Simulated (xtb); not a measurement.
**GFN-FF run of SbCl3 (antimony trichloride)**

What is the energy change on altering one bond length of SbCl3 (antimony trichloride) at GFN-FF? 

The calculation is run with xtb 6.7.1.

7 further runs of the same task are left out: 7 set aside as unsound or not needed.

## (1) The structure to begin with

The species is SbCl3 (4 atoms), meant as a singlet with charge 0. As SMILES, `[Cl][Sb]([Cl])[Cl]`. Geometry: relaxed at PBE0-D4/def2-TZVP.

Bond lengths: Cl1–Sb2 2.334 Å, Sb2–Cl3 2.334 Å, Sb2–Cl4 2.334 Å. Angles: Cl1–Sb2–Cl3 97.6°, Cl1–Sb2–Cl4 97.6°, Cl3–Sb2–Cl4 97.6°.

## (2) Energy and gradient at GFN-FF

Contents of coord:

```
$coord angs
     0.4866000     0.2837000     1.9650000  Cl
     0.8059000    -0.2239000    -0.2908000  Sb
    -0.9439000    -1.7527000    -0.5125000  Cl
    -0.2930000     1.6325000    -1.1821000  Cl
$end
```

The run is started by

```console
xtb coord --grad --gfnff | tee xtb.out
```

Output:

```text
* xtb version 6.7.1
   ID    Z sym.   atoms
    1   17 Cl     1, 3, 4
    2   51 Sb     2

           -------------------------------------------------
          |                Calculation Setup                |
           -------------------------------------------------

          program call               : xtb coord --grad --gfnff
          coordinate file            : coord
          omp threads                :                     1

          ==================== Thresholds ====================
          CN  :   150.00000
          rep :   500.00000
          disp:  2500.00000
          HB1 :   250.00000
          HB2 :   450.00000

          Pauling EN used:
          Z :17  EN :  3.16
          Z :51  EN :  2.05
          electric field strengths (au): 0.000

           -------------------------------------------------
          |           Force Field Initialization            |
           -------------------------------------------------

          distances ...
          ----------------------------------------
          generating topology and atomic info file ...
          pair mat ...
          computing topology distances matrix with Floyd-Warshall algo ...
          making topology EEQ charges ...
          #fragments for EEQ constrain: 1
          ----------------------------------------
          generating topology and atomic info file ...
          pair mat ...
          computing topology distances matrix with Floyd-Warshall algo ...
          making topology EEQ charges ...
          #fragments for EEQ constrain: 1
          rings ...
          # BATM   0
          # H in HB   0

  atom   neighbors  erfCN metchar sp-hybrid imet pi  qest     coordinates
    1  Cl      1    0.97   0.00         0    0    0  -0.092    0.919541    0.536115    3.713312
    2  Sb      3    2.77   0.01         3    0    0   0.276    1.522930   -0.423110   -0.549532
    3  Cl      1    0.97   0.00         0    0    0  -0.092   -1.783712   -3.312123   -0.968485
    4  Cl      1    0.97   0.00         0    0    0  -0.092   -0.553690    3.084978   -2.233845

          #atoms :   4
          #bonds :   3
          #angl  :   3
          #tors  :   0
          #nmol  :   1
          #optfrag :   1
           -------------------------------------------------
          |                   G F N - F F                   |
          |          A general generic force-field          |
          |                  Version 1.0.3                  |
           -------------------------------------------------
          Number of HB bonds (bound hydrogen)     0
          Number of HB bonds (unbound hydrogen)   0
          Number of XB bonds                      0

 E+G (total)                   0 d,  0 h,  0 min,  0.000 sec
 distance/D3 list               ...        0 min,  0.000 sec (  1.550%)
 non bonded repulsion           ...        0 min,  0.000 sec ( 15.984%)
 dCN                            ...        0 min,  0.000 sec (  2.947%)
 EEQ energy and q               ...        0 min,  0.000 sec (  9.802%)
 D3                             ...        0 min,  0.000 sec ( 13.975%)
 EEQ gradient                   ...        0 min,  0.000 sec (  8.292%)
 bonds                          ...        0 min,  0.000 sec (  9.171%)
 bend and torsion               ...        0 min,  0.000 sec ( 11.480%)
 bonded ATM                     ...        0 min,  0.000 sec (  0.858%)
 HB/XB (incl list setup)        ...        0 min,  0.000 sec ( 14.616%)

         :::::::::::::::::::::::::::::::::::::::::::::::::::::
         ::                     SUMMARY                     ::
         :::::::::::::::::::::::::::::::::::::::::::::::::::::
         :: total energy              -0.102163850009 Eh    ::
         :: gradient norm              0.021740295045 Eh/a0 ::
         ::.................................................::
         :: bond energy               -0.107117761087 Eh    ::
         :: angle energy               0.005813787490 Eh    ::
         :: torsion energy             0.000000000000 Eh    ::
         :: repulsion energy           0.018039248411 Eh    ::
         :: electrostat energy        -0.015737084125 Eh    ::
         :: dispersion energy         -0.003162040697 Eh    ::
         :: HB energy                  0.000000000000 Eh    ::
         :: XB energy                  0.000000000000 Eh    ::
         :: bonded atm energy          0.000000000000 Eh    ::
         :: external energy            0.000000000000 Eh    ::
         :: add. restraining           0.000000000000 Eh    ::
         :: total charge               0.000000000000 e     ::
         :::::::::::::::::::::::::::::::::::::::::::::::::::::

           -------------------------------------------------
          |                Property Printout                |
           -------------------------------------------------

molecular dipole:
                 x           y           z       tot (Debye)
 q only:        0.612      -0.161      -0.221       1.704

           -------------------------------------------------
          | TOTAL ENERGY               -0.102163850009 Eh   |
          | GRADIENT NORM               0.021740295045 Eh/α |
           -------------------------------------------------
########################################################################
[WARNING] Runtime exception occurred
-1- gfnff_setup: Could not read topology file.
########################################################################

------------------------------------------------------------------------
------------------------------------------------------------------------
 total:
 * wall-time:     0 d,  0 h,  0 min,  0.001 sec
 *  cpu-time:     0 d,  0 h,  0 min,  0.001 sec
 * ratio c/w:     0.999 speedup
 SCF:
 * wall-time:     0 d,  0 h,  0 min,  0.000 sec
 *  cpu-time:     0 d,  0 h,  0 min,  0.000 sec
 * ratio c/w:     0.999 speedup
```

Standard error:

```text
normal termination of xtb
```

Wall time 0.017 s (1 thread of Intel Xeon 6975P-C (Granite Rapids), shared host).

## (3) The distorted shape, same level

Contents of coord:

```
$coord angs
     0.4387010     0.3598470     2.3034000  Cl
     0.8059000    -0.2239000    -0.2908000  Sb
    -0.9439000    -1.7527000    -0.5125000  Cl
    -0.2930000     1.6325000    -1.1821000  Cl
$end
```

The run is started by

```console
xtb --grad --gff -- coord > coord.out 2> xtb.err
```

Output:

```text
* xtb version 6.7.1
   ID    Z sym.   atoms
    1   17 Cl     1, 3, 4
    2   51 Sb     2

           -------------------------------------------------
          |                Calculation Setup                |
           -------------------------------------------------

          program call               : xtb --grad --gff -- coord
          coordinate file            : coord
          omp threads                :                     1

          ==================== Thresholds ====================
          CN  :   150.00000
          rep :   500.00000
          disp:  2500.00000
          HB1 :   250.00000
          HB2 :   450.00000

          Pauling EN used:
          Z :17  EN :  3.16
          Z :51  EN :  2.05
          electric field strengths (au): 0.000

           -------------------------------------------------
          |           Force Field Initialization            |
           -------------------------------------------------

          distances ...
          ----------------------------------------
          generating topology and atomic info file ...
          pair mat ...
          computing topology distances matrix with Floyd-Warshall algo ...
          making topology EEQ charges ...
          #fragments for EEQ constrain: 1
          ----------------------------------------
          generating topology and atomic info file ...
          pair mat ...
          computing topology distances matrix with Floyd-Warshall algo ...
          making topology EEQ charges ...
          #fragments for EEQ constrain: 1
          rings ...
          # BATM   0
          # H in HB   0

  atom   neighbors  erfCN metchar sp-hybrid imet pi  qest     coordinates
    1  Cl      1    0.85   0.00         0    0    0  -0.092    0.829025    0.680012    4.352795
    2  Sb      3    2.67   0.04         3    0    0   0.276    1.522930   -0.423110   -0.549532
    3  Cl      1    0.97   0.00         0    0    0  -0.092   -1.783712   -3.312123   -0.968485
    4  Cl      1    0.97   0.00         0    0    0  -0.092   -0.553690    3.084978   -2.233845

          #atoms :   4
          #bonds :   3
          #angl  :   3
          #tors  :   0
          #nmol  :   1
          #optfrag :   1
           -------------------------------------------------
          |                   G F N - F F                   |
          |          A general generic force-field          |
          |                  Version 1.0.3                  |
           -------------------------------------------------
          Number of HB bonds (bound hydrogen)     0
          Number of HB bonds (unbound hydrogen)   0
          Number of XB bonds                      0

 E+G (total)                   0 d,  0 h,  0 min,  0.000 sec
 distance/D3 list               ...        0 min,  0.000 sec (  1.753%)
 non bonded repulsion           ...        0 min,  0.000 sec ( 17.920%)
 dCN                            ...        0 min,  0.000 sec (  3.779%)
 EEQ energy and q               ...        0 min,  0.000 sec ( 10.214%)
 D3                             ...        0 min,  0.000 sec ( 12.521%)
 EEQ gradient                   ...        0 min,  0.000 sec (  8.948%)
 bonds                          ...        0 min,  0.000 sec (  8.888%)
 bend and torsion               ...        0 min,  0.000 sec (  7.113%)
 bonded ATM                     ...        0 min,  0.000 sec (  0.855%)
 HB/XB (incl list setup)        ...        0 min,  0.000 sec ( 16.325%)

         :::::::::::::::::::::::::::::::::::::::::::::::::::::
         ::                     SUMMARY                     ::
         :::::::::::::::::::::::::::::::::::::::::::::::::::::
         :: total energy              -0.091181401964 Eh    ::
         :: gradient norm              0.032121943454 Eh/a0 ::
         ::.................................................::
         :: bond energy               -0.090515112093 Eh    ::
         :: angle energy               0.004744649354 Eh    ::
         :: torsion energy             0.000000000000 Eh    ::
         :: repulsion energy           0.012846581476 Eh    ::
         :: electrostat energy        -0.015172024110 Eh    ::
         :: dispersion energy         -0.003085496590 Eh    ::
         :: HB energy                  0.000000000000 Eh    ::
         :: XB energy                  0.000000000000 Eh    ::
         :: bonded atm energy          0.000000000000 Eh    ::
         :: external energy            0.000000000000 Eh    ::
         :: add. restraining           0.000000000000 Eh    ::
         :: total charge               0.000000000000 e     ::
         :::::::::::::::::::::::::::::::::::::::::::::::::::::

           -------------------------------------------------
          |                Property Printout                |
           -------------------------------------------------

molecular dipole:
                 x           y           z       tot (Debye)
 q only:        0.626      -0.159      -0.195       1.714

           -------------------------------------------------
          | TOTAL ENERGY               -0.091181401964 Eh   |
          | GRADIENT NORM               0.032121943454 Eh/α |
           -------------------------------------------------
########################################################################
[WARNING] Runtime exception occurred
-1- gfnff_setup: Could not read topology file.
########################################################################

------------------------------------------------------------------------
------------------------------------------------------------------------
 total:
 * wall-time:     0 d,  0 h,  0 min,  0.002 sec
 *  cpu-time:     0 d,  0 h,  0 min,  0.002 sec
 * ratio c/w:     0.999 speedup
 SCF:
 * wall-time:     0 d,  0 h,  0 min,  0.000 sec
 *  cpu-time:     0 d,  0 h,  0 min,  0.000 sec
 * ratio c/w:     0.996 speedup
```

Standard error:

```text
normal termination of xtb
```

Wall time 0.017 s (1 thread of Intel Xeon 6975P-C (Granite Rapids), shared host).

## (4) Results

Level: GFN-FF.

```
                                                           quantity         value
                        first shape: steric energy (arbitrary zero)   -0.10216 Eh
                   first shape: dipole moment (from atomic charges)        1.70 D
                                     first shape: dispersion energy  -8.30 kJ/mol
                              first shape: largest force on an atom    0.903 eV/Å
                    distorted shape: steric energy (arbitrary zero)   -0.09118 Eh
               distorted shape: dipole moment (from atomic charges)        1.71 D
                                 distorted shape: dispersion energy  -8.10 kJ/mol
                          distorted shape: largest force on an atom    1.205 eV/Å
energy change with the Cl1–Sb2 bond stretched from 2.334 to 2.684 Å      0.299 eV
```

What this shows: With the Cl1–Sb2 bond stretched from 2.334 to 2.684 Å the energy rises by 0.30 eV (28.8 kJ/mol). The first shape isn't relaxed at this level, so the change isn't measured from a minimum. The largest force (first shape) is 0.90 eV/Å: the shape isn't a stationary point for this species at this level.
